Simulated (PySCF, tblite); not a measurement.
# BH₄MoO₇ radical, an adsorbate on a surface model (molybdenum oxide monomer): infrared bands and interaction energy, part 3 of 4

tblite 0.8.0 and PySCF 2.14.0. Atoms count from 0, parts from 1. Earlier steps stand in the parts before.

### 6 Interaction energy: PBE-D3(BJ)/def2-SVPD

Job settings and geometry (Å):

```
{"job": {"kind": "inter", "xc": "PBE", "basis": "def2-SVPD", "disp": "d3bj"}, "charge": 0, "multiplicity": 2, "parts": [{"atoms": "0-10", "charge": 0, "multiplicity": 1}, {"atoms": "11-12", "charge": 0, "multiplicity": 2}]}
O     -1.520195    -1.096295     2.300194
Mo    -1.263503     0.399244     1.227371
O     -2.727990     0.965218     0.695348
O     -0.041435     1.778755     1.109368
O     -0.461062    -0.364806    -0.253236
B      0.716744    -0.314712    -1.000844
O      0.881237    -1.263109    -1.947253
O      1.641481     0.646221    -0.770537
H     -1.157682    -1.229913     3.185674
H      1.715410    -1.153375    -2.414759
H      1.383800     1.246338    -0.051482
O     -0.998718     1.290428     2.991341
H     -1.001127     2.259601     2.976608
```

Level: PBE-D3(BJ)/def2-SVPD interaction energy, counterpoise and uncorrected, gas phase.

Log:

```text
part 1, own basis, geometry of the cluster
coarse grid: 51848 points
cycle   1  E = -544.8348344162  dE = -6.154e+00  |g| = 2.126e+00  |ddm| = 5.715e+00
cycle   2  E = -531.9399773468  dE =  1.289e+01  |g| = 6.711e+00  |ddm| = 9.833e+00
cycle   3  E = -544.5951898681  dE = -1.266e+01  |g| = 2.238e+00  |ddm| = 9.471e+00
cycle   4  E = -545.6210406858  dE = -1.026e+00  |g| = 7.303e-01  |ddm| = 2.323e+00
cycle   5  E = -545.6495031657  dE = -2.846e-02  |g| = 6.029e-01  |ddm| = 1.309e+00
cycle   6  E = -545.7246008347  dE = -7.510e-02  |g| = 1.518e-01  |ddm| = 6.942e-01
cycle   7  E = -545.7254348106  dE = -8.340e-04  |g| = 1.423e-01  |ddm| = 2.125e-01
cycle   8  E = -545.7268092761  dE = -1.374e-03  |g| = 1.184e-01  |ddm| = 1.717e-01
cycle   9  E = -545.7292608195  dE = -2.452e-03  |g| = 4.563e-02  |ddm| = 8.714e-02
cycle  10  E = -545.7295534798  dE = -2.927e-04  |g| = 2.345e-02  |ddm| = 4.688e-02
cycle  11  E = -545.7296535651  dE = -1.001e-04  |g| = 9.649e-03  |ddm| = 2.763e-02
cycle  12  E = -545.7296729213  dE = -1.936e-05  |g| = 1.510e-03  |ddm| = 1.001e-02
cycle  13  E = -545.7296733563  dE = -4.351e-07  |g| = 5.031e-04  |ddm| = 1.819e-03
final grid: 108976 points
cycle  14  E = -545.7299243131  dE =  1.712e-07  |g| = 1.950e-03  |ddm| = 2.088e-02
cycle  15  E = -545.7299038543  dE =  2.046e-05  |g| = 1.027e-02  |ddm| = 8.903e-03
cycle  16  E = -545.7299245057  dE = -2.065e-05  |g| = 1.688e-03  |ddm| = 7.954e-03
cycle  17  E = -545.7299250189  dE = -5.132e-07  |g| = 5.104e-04  |ddm| = 1.443e-03
cycle  18  E = -545.7299250719  dE = -5.300e-08  |g| = 6.399e-05  |ddm| = 3.868e-04
cycle  19  E = -545.7299250722  dE = -2.958e-10  |g| = 4.738e-05  |ddm| = 7.629e-05
cycle  20  E = -545.7299250727  dE = -4.529e-10  |g| = 9.503e-06  |ddm| = 4.730e-05
converged SCF energy = -545.7299250727

part 2, own basis, geometry of the cluster
coarse grid: 1712 points
cycle   1  E = -75.5540873326  dE = -3.674e-02  |g| = 2.253e-01  |ddm| = 8.694e-01
cycle   2  E = -75.5175686416  dE =  3.652e-02  |g| = 3.773e-01  |ddm| = 4.083e-01
cycle   3  E = -75.5771776164  dE = -5.961e-02  |g| = 1.803e-02  |ddm| = 2.526e-01
cycle   4  E = -75.5773148713  dE = -1.373e-04  |g| = 4.988e-03  |ddm| = 1.570e-02
cycle   5  E = -75.5773265425  dE = -1.167e-05  |g| = 4.266e-04  |ddm| = 4.095e-03
cycle   6  E = -75.5773267532  dE = -2.107e-07  |g| = 7.901e-05  |ddm| = 7.266e-04
final grid: 16584 points
cycle   7  E = -75.5979123057  dE = -8.525e-06  |g| = 2.435e-03  |ddm| = 8.496e-03
cycle   8  E = -75.5979089637  dE =  3.342e-06  |g| = 3.760e-03  |ddm| = 4.003e-03
cycle   9  E = -75.5979146882  dE = -5.725e-06  |g| = 1.745e-04  |ddm| = 2.493e-03
cycle  10  E = -75.5979147052  dE = -1.694e-08  |g| = 2.593e-05  |ddm| = 1.821e-04
cycle  11  E = -75.5979147059  dE = -7.166e-10  |g| = 1.113e-05  |ddm| = 5.812e-05
converged SCF energy = -75.5979147059

part 1, own basis, relaxed alone
coarse grid: 51848 points
cycle   1  E = -544.9788747147  dE = -6.219e+00  |g| = 2.032e+00  |ddm| = 5.848e+00
cycle   2  E = -536.3720791907  dE =  8.607e+00  |g| = 6.230e+00  |ddm| = 7.173e+00
cycle   3  E = -544.9773409837  dE = -8.605e+00  |g| = 1.898e+00  |ddm| = 6.856e+00
cycle   4  E = -545.6976354413  dE = -7.203e-01  |g| = 5.915e-01  |ddm| = 1.859e+00
cycle   5  E = -545.7154424163  dE = -1.781e-02  |g| = 4.768e-01  |ddm| = 1.043e+00
cycle   6  E = -545.7630750858  dE = -4.763e-02  |g| = 1.164e-01  |ddm| = 5.518e-01
cycle   7  E = -545.7647377242  dE = -1.663e-03  |g| = 7.830e-02  |ddm| = 1.018e-01
cycle   8  E = -545.7651816483  dE = -4.439e-04  |g| = 6.146e-02  |ddm| = 6.596e-02
cycle   9  E = -545.7658205732  dE = -6.389e-04  |g| = 2.292e-02  |ddm| = 4.476e-02
cycle  10  E = -545.7659079337  dE = -8.736e-05  |g| = 8.572e-03  |ddm| = 2.402e-02
cycle  11  E = -545.7659143793  dE = -6.446e-06  |g| = 6.946e-03  |ddm| = 1.216e-02
cycle  12  E = -545.7659240592  dE = -9.680e-06  |g| = 1.192e-03  |ddm| = 5.843e-03
final grid: 108976 points
cycle  13  E = -545.7659866620  dE =  3.159e-06  |g| = 4.221e-03  |ddm| = 7.718e-03
cycle  14  E = -545.7659304866  dE =  5.618e-05  |g| = 1.740e-02  |ddm| = 1.524e-02
cycle  15  E = -545.7659884733  dE = -5.799e-05  |g| = 3.039e-03  |ddm| = 1.262e-02
cycle  16  E = -545.7659902382  dE = -1.765e-06  |g| = 3.080e-04  |ddm| = 2.583e-03
cycle  17  E = -545.7659902568  dE = -1.861e-08  |g| = 8.374e-05  |ddm| = 3.782e-04
cycle  18  E = -545.7659902580  dE = -1.230e-09  |g| = 3.185e-05  |ddm| = 8.090e-05
cycle  19  E = -545.7659902582  dE = -1.448e-10  |g| = 1.829e-05  |ddm| = 3.221e-05
converged SCF energy = -545.7659902582

part 2, own basis, relaxed alone
coarse grid: 1712 points
cycle   1  E = -75.5542577243  dE = -4.044e-02  |g| = 2.249e-01  |ddm| = 8.659e-01
cycle   2  E = -75.5169273593  dE =  3.733e-02  |g| = 3.795e-01  |ddm| = 4.101e-01
cycle   3  E = -75.5774054957  dE = -6.048e-02  |g| = 1.821e-02  |ddm| = 2.541e-01
cycle   4  E = -75.5775456622  dE = -1.402e-04  |g| = 5.049e-03  |ddm| = 1.591e-02
cycle   5  E = -75.5775577629  dE = -1.210e-05  |g| = 4.564e-04  |ddm| = 4.245e-03
cycle   6  E = -75.5775580988  dE = -3.359e-07  |g| = 1.631e-04  |ddm| = 1.373e-03
final grid: 16584 points
cycle   7  E = -75.5980917463  dE = -8.324e-06  |g| = 2.532e-03  |ddm| = 8.478e-03
cycle   8  E = -75.5980879857  dE =  3.761e-06  |g| = 3.945e-03  |ddm| = 4.174e-03
cycle   9  E = -75.5980943054  dE = -6.320e-06  |g| = 1.752e-04  |ddm| = 2.614e-03
cycle  10  E = -75.5980943226  dE = -1.722e-08  |g| = 2.554e-05  |ddm| = 1.834e-04
cycle  11  E = -75.5980943235  dE = -8.847e-10  |g| = 1.275e-05  |ddm| = 7.215e-05
converged SCF energy = -75.5980943235

cluster
final grid: 125560 points
cycle   1  E = -621.2235869426  dE = -1.842e-02  |g| = 6.146e-01  |ddm| = 1.905e+00
cycle   2  E = -619.2997331843  dE =  1.924e+00  |g| = 2.089e+00  |ddm| = 2.282e+00
cycle   3  E = -621.2979210033  dE = -1.998e+00  |g| = 4.582e-01  |ddm| = 1.702e+00
cycle   4  E = -621.3156258480  dE = -1.770e-02  |g| = 4.463e-01  |ddm| = 9.025e-01
cycle   5  E = -621.3880193252  dE = -7.239e-02  |g| = 1.434e-01  |ddm| = 4.056e-01
cycle   6  E = -621.3955439543  dE = -7.525e-03  |g| = 5.673e-02  |ddm| = 1.437e-01
cycle   7  E = -621.3962163733  dE = -6.724e-04  |g| = 3.727e-02  |ddm| = 6.846e-02
cycle   8  E = -621.3967749554  dE = -5.586e-04  |g| = 1.002e-02  |ddm| = 4.076e-02
cycle   9  E = -621.3968102311  dE = -3.528e-05  |g| = 4.131e-03  |ddm| = 1.108e-02
cycle  10  E = -621.3968131294  dE = -2.898e-06  |g| = 3.455e-03  |ddm| = 5.874e-03
cycle  11  E = -621.3968168852  dE = -3.756e-06  |g| = 1.549e-03  |ddm| = 4.489e-03
cycle  12  E = -621.3968179242  dE = -1.039e-06  |g| = 5.563e-04  |ddm| = 2.004e-03
cycle  13  E = -621.3968180400  dE = -1.158e-07  |g| = 1.886e-04  |ddm| = 6.587e-04
cycle  14  E = -621.3968180247  dE =  1.535e-08  |g| = 2.538e-04  |ddm| = 4.549e-04
cycle  15  E = -621.3968180534  dE = -2.868e-08  |g| = 6.642e-05  |ddm| = 3.363e-04
cycle  16  E = -621.3968180533  dE =  7.208e-11  |g| = 7.085e-05  |ddm| = 9.093e-05
cycle  17  E = -621.3968180552  dE = -1.917e-09  |g| = 1.887e-05  |ddm| = 6.363e-05
cycle  18  E = -621.3968180550  dE =  2.308e-10  |g| = 3.049e-05  |ddm| = 4.113e-05
converged SCF energy = -621.3968180550

cluster again from atomic densities
coarse grid: 125560 points
cycle   1  E = -620.2809173920  dE = -5.887e+00  |g| = 1.523e+00  |ddm| = 4.475e+00
cycle   2  E = -600.0898772696  dE =  2.019e+01  |g| = 5.210e+00  |ddm| = 3.777e+01
cycle   3  E = -619.3960888503  dE = -1.931e+01  |g| = 2.043e+00  |ddm| = 3.769e+01
cycle   4  E = -621.0661504161  dE = -1.670e+00  |g| = 8.674e-01  |ddm| = 2.249e+00
cycle   5  E = -621.1336118674  dE = -6.746e-02  |g| = 7.619e-01  |ddm| = 1.327e+00
cycle   6  E = -621.2973786825  dE = -1.638e-01  |g| = 4.805e-01  |ddm| = 9.047e-01
cycle   7  E = -621.3889168088  dE = -9.154e-02  |g| = 1.272e-01  |ddm| = 4.058e-01
cycle   8  E = -621.3895018034  dE = -5.850e-04  |g| = 1.318e-01  |ddm| = 2.187e-01
cycle   9  E = -621.3949077594  dE = -5.406e-03  |g| = 6.619e-02  |ddm| = 1.321e-01
cycle  10  E = -621.3963058170  dE = -1.398e-03  |g| = 3.447e-02  |ddm| = 7.521e-02
cycle  11  E = -621.3964750739  dE = -1.693e-04  |g| = 2.935e-02  |ddm| = 4.383e-02
cycle  12  E = -621.3967964196  dE = -3.213e-04  |g| = 6.934e-03  |ddm| = 2.641e-02
cycle  13  E = -621.3968037107  dE = -7.291e-06  |g| = 5.820e-03  |ddm| = 1.014e-02
cycle  14  E = -621.3968118318  dE = -8.121e-06  |g| = 3.605e-03  |ddm| = 8.625e-03
cycle  15  E = -621.3968176386  dE = -5.807e-06  |g| = 9.316e-04  |ddm| = 4.680e-03
final grid: 125560 points
cycle  16  E = -621.3968146104  dE =  3.028e-06  |g| = 2.827e-03  |ddm| = 4.200e-03
cycle  17  E = -621.3967702543  dE =  4.436e-05  |g| = 1.070e-02  |ddm| = 1.367e-02
cycle  18  E = -621.3968156701  dE = -4.542e-05  |g| = 2.392e-03  |ddm| = 1.081e-02
cycle  19  E = -621.3968179692  dE = -2.299e-06  |g| = 4.464e-04  |ddm| = 2.031e-03
cycle  20  E = -621.3968180400  dE = -7.077e-08  |g| = 1.908e-04  |ddm| = 4.879e-04
cycle  21  E = -621.3968180527  dE = -1.272e-08  |g| = 7.785e-05  |ddm| = 1.992e-04
cycle  22  E = -621.3968180552  dE = -2.489e-09  |g| = 1.619e-05  |ddm| = 6.955e-05
cycle  23  E = -621.3968180552  dE =  2.865e-11  |g| = 2.186e-05  |ddm| = 3.964e-05
converged SCF energy = -621.3968180552

part 1 in the basis of the cluster
final grid: 125560 points
cycle   1  E = -545.7308361430  dE = -9.111e-04  |g| = 1.875e-03  |ddm| = 1.436e+00
cycle   2  E = -545.7308255449  dE =  1.060e-05  |g| = 7.403e-03  |ddm| = 1.207e-02
cycle   3  E = -545.7308359408  dE = -1.040e-05  |g| = 2.175e-03  |ddm| = 7.276e-03
cycle   4  E = -545.7308366520  dE = -7.111e-07  |g| = 1.098e-03  |ddm| = 2.457e-03
cycle   5  E = -545.7308368438  dE = -1.918e-07  |g| = 5.161e-04  |ddm| = 1.134e-03
cycle   6  E = -545.7308368862  dE = -4.244e-08  |g| = 2.871e-04  |ddm| = 5.694e-04
cycle   7  E = -545.7308369024  dE = -1.619e-08  |g| = 5.531e-05  |ddm| = 2.475e-04
cycle   8  E = -545.7308369028  dE = -4.173e-10  |g| = 2.957e-05  |ddm| = 6.938e-05
converged SCF energy = -545.7308369028

part 2 in the basis of the cluster
final grid: 125560 points
cycle   1  E = -75.5992700046  dE = -1.361e-03  |g| = 7.234e-04  |ddm| = 5.658e-01
cycle   2  E = -75.5992702240  dE = -2.193e-07  |g| = 2.071e-04  |ddm| = 6.392e-03
cycle   3  E = -75.5992702362  dE = -1.225e-08  |g| = 1.921e-04  |ddm| = 5.774e-04
cycle   4  E = -75.5992702556  dE = -1.932e-08  |g| = 6.640e-05  |ddm| = 2.771e-04
cycle   5  E = -75.5992702623  dE = -6.731e-09  |g| = 4.526e-05  |ddm| = 2.100e-04
cycle   6  E = -75.5992702589  dE =  3.347e-09  |g| = 4.542e-05  |ddm| = 1.190e-04
cycle   7  E = -75.5992702556  dE =  3.356e-09  |g| = 4.540e-05  |ddm| = 1.194e-04
cycle   8  E = -75.5992703316  dE = -7.603e-08  |g| = 4.585e-05  |ddm| = 2.693e-03
cycle   9  E = -75.5992690755  dE =  1.256e-06  |g| = 2.518e-04  |ddm| = 4.758e-02
cycle  10  E = -75.5992678317  dE =  1.244e-06  |g| = 9.292e-04  |ddm| = 4.430e-02
cycle  11  E = -75.5992691742  dE = -1.342e-06  |g| = 2.214e-04  |ddm| = 4.827e-02
cycle  12  E = -75.5992690517  dE =  1.224e-07  |g| = 2.794e-04  |ddm| = 4.709e-03
cycle  13  E = -75.5992686991  dE =  3.526e-07  |g| = 3.981e-04  |ddm| = 1.450e-02
cycle  14  E = -75.5992688242  dE = -1.251e-07  |g| = 3.102e-04  |ddm| = 4.559e-03
cycle  15  E = -75.5992669384  dE =  1.886e-06  |g| = 1.301e-03  |ddm| = 7.898e-02
cycle  16  E = -75.5992665894  dE =  3.490e-07  |g| = 1.523e-03  |ddm| = 8.673e-03
cycle  17  E = -75.5992678171  dE = -1.228e-06  |g| = 4.935e-04  |ddm| = 2.986e-02
cycle  18  E = -75.5992669646  dE =  8.525e-07  |g| = 1.221e-03  |ddm| = 4.980e-02
cycle  19  E = -75.5992671503  dE = -1.857e-07  |g| = 1.058e-03  |ddm| = 1.015e-02
cycle  20  E = -75.5992674378  dE = -2.875e-07  |g| = 7.400e-04  |ddm| = 4.192e-03
cycle  21  E = -75.5992676151  dE = -1.773e-07  |g| = 4.016e-04  |ddm| = 7.367e-03
cycle  22  E = -75.5992676788  dE = -6.374e-08  |g| = 1.694e-04  |ddm| = 4.379e-03
cycle  23  E = -75.5992676926  dE = -1.382e-08  |g| = 1.327e-05  |ddm| = 1.151e-03
cycle  24  E = -75.5992676927  dE = -8.093e-11  |g| = 2.651e-06  |ddm| = 1.386e-04
converged SCF energy = -75.5992676927

Interaction energy (kcal/mol)
  counterpoise      -43.325
  uncorrected       -44.749
  dispersion part    -1.461
  deformation        22.340
  binding           -20.985

Decomposition of the uncorrected value (kcal/mol)
  electrostatic     -68.307
  Pauli             145.285
  orbital          -120.266
  dispersion         -1.461

Charge of each part in the cluster: 0.172 -0.172
```

Wall time 7.4 min (1 thread of Arm Neoverse N1, shared host); peak memory 0.65 GiB.

In short: -43.32 kcal/mol with counterpoise, basis-set superposition error 1.42.

### 7 Counterpoise and decomposition: HF/def2-SVP

The job, as its differences from that of step 6:

```diff
@@ -1,2 +1,2 @@
-{"job": {"kind": "inter", "xc": "PBE", "basis": "def2-SVPD", "disp": "d3bj"}, "charge": 0, "multiplicity": 2, "parts": [{"atoms": "0-10", "charge": 0, "multiplicity": 1}, {"atoms": "11-12", "charge": 0, "multiplicity": 2}]}
+{"job": {"kind": "inter", "xc": "HF", "basis": "def2-SVP", "scf": {"level_shift": 0.2, "conv": 1e-08}}, "charge": 0, "multiplicity": 2, "parts": [{"atoms": "0-10", "charge": 0, "multiplicity": 1}, {"atoms": "11-12", "charge": 0, "multiplicity": 2}]}
 O     -1.520195    -1.096295     2.300194
```

Level: HF/def2-SVP interaction energy, counterpoise and uncorrected, gas phase.

Log:

```text
part 1, own basis, geometry of the cluster
final grid: 108976 points
cycle   1  E = -542.4101827284  dE = -7.383e+00  |g| = 1.664e+00  |ddm| = 4.130e+00
cycle   2  E = -542.4545724241  dE = -4.439e-02  |g| = 1.557e+00  |ddm| = 2.185e+00
cycle   3  E = -542.9091160321  dE = -4.545e-01  |g| = 1.657e-01  |ddm| = 1.015e+00
cycle   4  E = -542.9162061024  dE = -7.090e-03  |g| = 6.550e-02  |ddm| = 1.771e-01
cycle   5  E = -542.9175618134  dE = -1.356e-03  |g| = 2.443e-02  |ddm| = 8.269e-02
cycle   6  E = -542.9178810458  dE = -3.192e-04  |g| = 1.074e-02  |ddm| = 3.635e-02
cycle   7  E = -542.9179880918  dE = -1.070e-04  |g| = 6.154e-03  |ddm| = 2.194e-02
cycle   8  E = -542.9180380417  dE = -4.995e-05  |g| = 3.757e-03  |ddm| = 1.464e-02
cycle   9  E = -542.9180590762  dE = -2.103e-05  |g| = 2.226e-03  |ddm| = 9.896e-03
cycle  10  E = -542.9180680210  dE = -8.945e-06  |g| = 1.488e-03  |ddm| = 6.684e-03
cycle  11  E = -542.9180717466  dE = -3.726e-06  |g| = 1.076e-03  |ddm| = 4.231e-03
cycle  12  E = -542.9180741153  dE = -2.369e-06  |g| = 6.391e-04  |ddm| = 4.148e-03
cycle  13  E = -542.9180750903  dE = -9.750e-07  |g| = 3.729e-04  |ddm| = 2.730e-03
cycle  14  E = -542.9180754410  dE = -3.506e-07  |g| = 2.284e-04  |ddm| = 1.687e-03
cycle  15  E = -542.9180755587  dE = -1.177e-07  |g| = 1.398e-04  |ddm| = 1.023e-03
cycle  16  E = -542.9180756004  dE = -4.176e-08  |g| = 7.625e-05  |ddm| = 6.223e-04
cycle  17  E = -542.9180756131  dE = -1.264e-08  |g| = 4.465e-05  |ddm| = 3.485e-04
cycle  18  E = -542.9180756166  dE = -3.497e-09  |g| = 2.512e-05  |ddm| = 1.721e-04
level shift removed, Fock matrix diagonalised once more
converged SCF energy = -542.9180756166

part 2, own basis, geometry of the cluster
final grid: 16584 points
cycle   1  E = -75.3065008355  dE = -3.552e-01  |g| = 1.997e-01  |ddm| = 8.576e-01
cycle   2  E = -75.3236240834  dE = -1.712e-02  |g| = 4.499e-02  |ddm| = 1.514e-01
cycle   3  E = -75.3247822307  dE = -1.158e-03  |g| = 1.701e-02  |ddm| = 3.685e-02
cycle   4  E = -75.3250084514  dE = -2.262e-04  |g| = 7.166e-03  |ddm| = 1.755e-02
cycle   5  E = -75.3250587320  dE = -5.028e-05  |g| = 3.462e-03  |ddm| = 7.850e-03
cycle   6  E = -75.3250769674  dE = -1.824e-05  |g| = 1.440e-03  |ddm| = 5.874e-03
cycle   7  E = -75.3250814082  dE = -4.441e-06  |g| = 5.371e-04  |ddm| = 3.373e-03
cycle   8  E = -75.3250821258  dE = -7.177e-07  |g| = 1.784e-04  |ddm| = 1.550e-03
cycle   9  E = -75.3250822012  dE = -7.532e-08  |g| = 5.022e-05  |ddm| = 5.513e-04
cycle  10  E = -75.3250822064  dE = -5.183e-09  |g| = 1.475e-05  |ddm| = 1.522e-04
level shift removed, Fock matrix diagonalised once more
converged SCF energy = -75.3250822064

part 1, own basis, relaxed alone
final grid: 108976 points
cycle   1  E = -542.5561645325  dE = -7.381e+00  |g| = 1.566e+00  |ddm| = 4.142e+00
cycle   2  E = -542.7098879250  dE = -1.537e-01  |g| = 1.206e+00  |ddm| = 1.859e+00
cycle   3  E = -542.9801073164  dE = -2.702e-01  |g| = 1.510e-01  |ddm| = 8.188e-01
cycle   4  E = -542.9852794210  dE = -5.172e-03  |g| = 5.881e-02  |ddm| = 1.635e-01
cycle   5  E = -542.9862157942  dE = -9.364e-04  |g| = 1.831e-02  |ddm| = 6.893e-02
cycle   6  E = -542.9863649703  dE = -1.492e-04  |g| = 7.016e-03  |ddm| = 2.531e-02
cycle   7  E = -542.9863987864  dE = -3.382e-05  |g| = 3.352e-03  |ddm| = 1.233e-02
cycle   8  E = -542.9864105327  dE = -1.175e-05  |g| = 1.747e-03  |ddm| = 6.778e-03
cycle   9  E = -542.9864144102  dE = -3.877e-06  |g| = 8.176e-04  |ddm| = 4.131e-03
cycle  10  E = -542.9864154694  dE = -1.059e-06  |g| = 3.825e-04  |ddm| = 2.347e-03
cycle  11  E = -542.9864156910  dE = -2.216e-07  |g| = 2.275e-04  |ddm| = 1.064e-03
cycle  12  E = -542.9864157480  dE = -5.704e-08  |g| = 1.276e-04  |ddm| = 5.130e-04
cycle  13  E = -542.9864157733  dE = -2.530e-08  |g| = 6.294e-05  |ddm| = 3.973e-04
cycle  14  E = -542.9864157793  dE = -5.999e-09  |g| = 3.242e-05  |ddm| = 1.940e-04
level shift removed, Fock matrix diagonalised once more
converged SCF energy = -542.9864157793

part 2, own basis, relaxed alone
final grid: 16584 points
cycle   1  E = -75.3062090395  dE = -3.619e-01  |g| = 1.995e-01  |ddm| = 8.557e-01
cycle   2  E = -75.3233552676  dE = -1.715e-02  |g| = 4.518e-02  |ddm| = 1.511e-01
cycle   3  E = -75.3245267729  dE = -1.172e-03  |g| = 1.716e-02  |ddm| = 3.695e-02
cycle   4  E = -75.3247585618  dE = -2.318e-04  |g| = 7.293e-03  |ddm| = 1.765e-02
cycle   5  E = -75.3248112202  dE = -5.266e-05  |g| = 3.547e-03  |ddm| = 8.013e-03
cycle   6  E = -75.3248307501  dE = -1.953e-05  |g| = 1.503e-03  |ddm| = 6.062e-03
cycle   7  E = -75.3248357206  dE = -4.970e-06  |g| = 5.675e-04  |ddm| = 3.577e-03
cycle   8  E = -75.3248365418  dE = -8.213e-07  |g| = 1.895e-04  |ddm| = 1.665e-03
cycle   9  E = -75.3248366283  dE = -8.642e-08  |g| = 5.383e-05  |ddm| = 5.928e-04
cycle  10  E = -75.3248366343  dE = -6.014e-09  |g| = 1.593e-05  |ddm| = 1.646e-04
level shift removed, Fock matrix diagonalised once more
converged SCF energy = -75.3248366343

cluster
final grid: 14040 points
cycle   1  E = -618.2276127357  dE = -6.837e-02  |g| = 1.024e-01  |ddm| = 3.723e-01
cycle   2  E = -618.2430740685  dE = -1.546e-02  |g| = 5.876e-02  |ddm| = 1.656e-01
cycle   3  E = -618.2514008229  dE = -8.327e-03  |g| = 3.883e-02  |ddm| = 1.396e-01
cycle   4  E = -618.2541929816  dE = -2.792e-03  |g| = 2.900e-02  |ddm| = 5.957e-02
cycle   5  E = -618.2573882985  dE = -3.195e-03  |g| = 2.547e-02  |ddm| = 7.479e-02
cycle   6  E = -618.2598164514  dE = -2.428e-03  |g| = 2.451e-02  |ddm| = 5.999e-02
cycle   7  E = -618.2620902756  dE = -2.274e-03  |g| = 2.437e-02  |ddm| = 5.636e-02
cycle   8  E = -618.2627687112  dE = -6.784e-04  |g| = 2.586e-02  |ddm| = 1.756e-02
cycle   9  E = -618.2626483656  dE =  1.203e-04  |g| = 2.769e-02  |ddm| = 4.548e-03
cycle  10  E = -618.2621845755  dE =  4.638e-04  |g| = 2.781e-02  |ddm| = 1.148e-02
[... 60 cycles left out ...]
cycle  71  E = -618.2579724540  dE = -5.284e-05  |g| = 3.159e-02  |ddm| = 1.564e-02
cycle  72  E = -618.2577469733  dE =  2.255e-04  |g| = 3.109e-02  |ddm| = 2.226e-02
cycle  73  E = -618.2570356153  dE =  7.114e-04  |g| = 3.154e-02  |ddm| = 2.474e-02
cycle  74  E = -618.2593449563  dE = -2.309e-03  |g| = 2.357e-02  |ddm| = 7.056e-02
cycle  75  E = -618.2614926837  dE = -2.148e-03  |g| = 2.365e-02  |ddm| = 5.759e-02
cycle  76  E = -618.2612558770  dE =  2.368e-04  |g| = 2.584e-02  |ddm| = 2.023e-02
cycle  77  E = -618.2613090112  dE = -5.313e-05  |g| = 2.622e-02  |ddm| = 8.642e-03
cycle  78  E = -618.2610390378  dE =  2.700e-04  |g| = 2.623e-02  |ddm| = 2.414e-02
cycle  79  E = -618.2627582817  dE = -1.719e-03  |g| = 2.516e-02  |ddm| = 4.653e-02
cycle  80  E = -618.2609485226  dE =  1.810e-03  |g| = 2.782e-02  |ddm| = 4.601e-02
SCF not converged, last energy = -618.2609485226
```

It took 68 s on 1 thread of Arm Neoverse N1, shared host; peak memory 0.48 GiB.

Diagnosis: The job runs 5 SCFs, and not all converged: the worst ends at a gradient of 2.8e-02 after 80 cycles. Numbers from the part that failed are no properties of the molecule.

[end of part 3 of 4]
